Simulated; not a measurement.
# Bi2TeSe2: the cost of one run

Method: DFT, PBE, no spin polarisation, plane waves, PAW.

### Step 1. The cell

Symmetry: R-3m, No. 166, trigonal system. The conventional cell has a = 4.143 Å, b = 4.143 Å, c = 28.859 Å, α = 90.00°, β = 90.00°, γ = 120.00°. Bi (site symmetry 3m) has 3 Se at 2.90 Å and 3 Te at 3.03 Å as nearest neighbours. Se (site symmetry 3m) has 3 Bi at 2.90 Å as nearest neighbours. Te (site symmetry -3m) is surrounded by 6 Bi at 3.03 Å.

The coordinates stand in the input below.

It starts from an earlier solution of the starting cell (checkpoint.read).

### Step 2. The walk to rest

Input file input.yaml:

```yaml
crystal:
  lattice:
    - [4.143099, 0.0, 0.0]
    - [-2.071549, 3.588034, 0.0]
    - [-2.071549, 1.196011, 9.619685]
  atoms:
    - { symbol: Bi, position: [0.39806, 0.60194, 0.19418] }
    - { symbol: Bi, position: [0.60194, 0.39806, 0.80582] }
    - { symbol: Se, position: [0.2116, 0.7884, 0.6348] }
    - { symbol: Se, position: [0.7884, 0.2116, 0.3652] }
    - { symbol: Te, position: [0.0, 0.0, 0.0] }
  symmetry: { tolerance: 0.0003 }
kpoints:
  mp_grid: { grid: [6, 6, 6], shift: [0, 0, 0] }
magnetization:
  spin_polarized: false
scf:
  occupations: { method: fermi_dirac, width: 0.1051 }
  lower_state_search: "off"
hamiltonian:
  pseudopotentials: { kind: paw }
  xc: pbe
basis:
  ecutwfc: 420
  fft_grid_basis: typed
relax:
  max_steps: 60
  cell: { p_target: 0.0 }
output:
  forces: true
  stress: true
  eigenvalues: true
  bader: true
  populations: true
  elf: true
  write_potential: true
  volumetric_format: npy
  dos:
    e_range: [-12, 8]
    de: 0.05
    projected: { site_lists: { Bi: [Bi], Se: [Se], Te: [Te] } }
checkpoint:
  read: saved_state
```

Command:

```bash
> dft run input.yaml --threads 2 --pin off --max-ram 2560MiB --backend cpu --events-out ev --progress --plain --runs-dir out
```

Q: Estimate wall time and peak memory on 2 threads of Arm Neoverse V2, shared host.

About 70 s, with a peak of 0.58 GiB.
